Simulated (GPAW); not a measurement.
# CH2BNS (BH2(NCS)) at revTPSS-D3(BJ)/plane waves (scalar-relativistic datasets, plane-wave cutoff 340 eV)

We compute a structure relaxation of CH2BNS (BH2(NCS)). 

The calculation is run with GPAW 26.7.0.

5 further runs of the same task are left out: 1 that didn't finish, 4 set aside as unsound or not needed.

### 1 Starting point

CH2BNS: 6 atoms, total charge 0, spin state singlet. SMILES: `[H]B([H])N=C=S`. All atoms were displaced at random from a relaxed shape. The run starts from this shape.

Bond lengths: B1–N4 1.370 Å, N4–C5 1.234 Å, C5–S6 1.460 Å, B1–H2 1.300 Å, B1–H3 1.074 Å. Angles: B1–N4–C5 170.1°, N4–C5–S6 172.2°, H2–B1–N4 115.7°, H3–B1–N4 129.7°, H2–B1–H3 114.5°.

### 2 A structure relaxation at revTPSS-D3(BJ)/plane waves (scalar-relativistic datasets, plane-wave cutoff 340 eV)

mol_relax.py reads:

```python
from ase.calculators.mixing import SumCalculator
from ase.io import write
from ase.io.zmatrix import parse_zmatrix
from ase.optimize import GPMin
from dftd3.ase import DFTD3
from gpaw import GPAW, PW

molecule = parse_zmatrix("""
B
H 1 1.299604
H 1 1.073805 2 114.51797
N 1 1.370157 3 129.6994 2 -176.7626
C 4 1.233994 3 152.53834 1 160.07057
S 5 1.459875 1 167.78851 3 -37.39382
""")
molecule.center(vacuum=4.5)

calculator = GPAW(mode={'name': 'pw', 'ecut': 340},
                  xc='revTPSS',
                  mixer={'name': 'pulay', 'beta': 0.1, 'nmaxold': 5, 'weight': 1.0},
                  maxiter=60,
                  symmetry='off',
                  txt='-')
molecule.calc = SumCalculator([DFTD3(method='revTPSS', damping='d3bj'), calculator])

opt = GPMin(molecule, trajectory='mol.traj')
converged = opt.run(fmax=0.05, steps=40)
print('Converged:', converged)
print(f'Final energy = {molecule.get_potential_energy():.5f} eV')
print(f'r(C4-N3)                {molecule.get_distance(4, 3):.4f} Ang')
print(f'r(S5-C4) = {molecule.get_distance(5, 4):.4f} Ang')
write('relaxed.xyz', molecule)
```

Run with:

```
$ python3 -u mol_relax.py | tee mol_relax.out
```

Output:

```text
[...]
  mode=PW(ecut=340),
[...]
Number of symmetries: 1
[...]
  Number of IBZ points: 1
[...]
Cutoff: 340.0 eV
Spin-components: 1 (collinear spins)
Bands:           16
[...]
  Valence electrons: 20.0
[...]
  Grid points: [54 60 40]
  Charge: 0.0  # |e|
[...]
    cutoffs:
[...]
occupation numbers:
  # Zero width
[...]
xc functional:
  name: revTPSS with 2 nearest neighbor stencil
[...]
|iter     |     time |      energy | eigst |  dens |
[...]
|iter:   1| 00:00:04 |   22.593142 | +0.96 |       |
[...]
Converged in 27 steps
[...]
dipole moment: (-0.139482, -0.048673, 0.023243)  # |e|*Ang
Fermi level: -4.304
[...]
Converged in 17 steps
[...]
Converged in 8 steps
[...]
Converged in 8 steps
[...]
Converged in 8 steps
[...]
|iter:   8| 00:37:00 |  -35.674547c| -7.75c| -4.31c|
Converged in 8 steps
[...]
Energy contributions relative to reference atoms: (reference = -14061.439409)
Energy contributions:
  Kinetic:          11.042111
  Coulomb:         -12.371604
  Zero:             -0.068834
  External:          0.000000
  Xc:              -34.276221
  Entropy:           0.000000
  Spinorbit:         0.000000
  ----------------------------
  Free energy:     -35.674547
  Extrapolated:    -35.674547
dipole moment: (0.078207, 0.119470, -0.007834)  # |e|*Ang
Fermi level: -4.487
Eigenvalues  # (at kpt = [0.000, 0.000, 0.000])
| band index |      eig [eV] | occ [0-2] |
|------------|---------------|-----------|
|          0 |       -24.632 |     2.000 |
|        ... |               |           |
|          2 |       -15.974 |     2.000 |
|          3 |       -11.447 |     2.000 |
|          4 |       -10.683 |     2.000 |
|          5 |       -10.561 |     2.000 |
|          6 |       -10.223 |     2.000 |
|          7 |        -8.628 |     2.000 |
|          8 |        -6.840 |     2.000 |
|          9 |        -6.096 |     2.000 |
|         10 |        -2.878 |     0.000 |
|         11 |        -0.896 |     0.000 |
[...]
Gap: 3.218 eV
Transition (v -> c):
[...]
Forces  # eV/Ang
|        x |        y |        z |
|----------|----------|----------|
|  0.01100 |  0.02420 |  0.01201 |  # B    0
| -0.00867 | -0.00301 | -0.01257 |  # H    1
|  0.00214 | -0.00226 |  0.01924 |  # H    2
| -0.02550 |  0.01774 |  0.00439 |  # N    3
| -0.00757 | -0.00079 | -0.03129 |  # C    4
| -0.00619 | -0.00955 |  0.00041 |  # S    5
Force computation time: 0.404  # s
GPMin:   17 hh:mm:ss      -35.796927        0.032472
Converged: True
Final energy = -35.79693 eV
r(C4-N3)                1.2202 Ang
r(S5-C4) = 1.5756 Ang
```

It took 37 min on 1 thread of Arm Neoverse V1, shared host; peak memory 0.48 GiB.

Step by step:

```csv
step,energy from the first frame kept (eV),largest force (eV/Å)
0,0.0000,7.3356
1,-0.4829,3.7557
2,-0.6204,3.9917
3,-0.7612,2.8383
4,-0.8027,0.6624
5,-0.8281,0.2522
6,-0.8300,0.5075
7,-0.8329,0.1237
8,-0.8351,0.1682
9,-0.8358,0.0869
10,-0.8367,0.1005
11,-0.8414,0.0672
12,-0.8425,0.0568
13,-0.8428,0.0626
14,-0.8433,0.1152
15,-0.8445,0.0627
16,-0.8451,0.0667
17,-0.8450,0.0325
```

After the run. Bond lengths: B1–N4 1.418 Å, N4–C5 1.220 Å, C5–S6 1.576 Å, B1–H2 1.196 Å, B1–H3 1.199 Å. Angles: B1–N4–C5 175.1°, N4–C5–S6 179.7°, H2–B1–N4 118.2°, H3–B1–N4 118.1°, H2–B1–H3 123.7°.

### 3 What came out

At revTPSS-D3(BJ)/plane waves (scalar-relativistic datasets, plane-wave cutoff 340 eV):

```
                                              quantity          value
energy as printed (from the program's reference atoms)    -35.7969 eV
                                         dipole moment         0.69 D
                   HOMO energy (from the vacuum level)       -6.44 eV
                   LUMO energy (from the vacuum level)       -3.22 eV
                                         HOMO–LUMO gap        3.22 eV
                                     dispersion energy  -11.81 kJ/mol
```

At the final geometry: Bond lengths: B1–N4 1.418 Å, N4–C5 1.220 Å, C5–S6 1.576 Å, B1–H2 1.196 Å, B1–H3 1.199 Å. Angles: B1–N4–C5 175.1°, N4–C5–S6 179.7°, H2–B1–N4 118.2°, H3–B1–N4 118.1°, H2–B1–H3 123.7°. The optimisation took 17 steps and changed the energy by -0.845 eV.
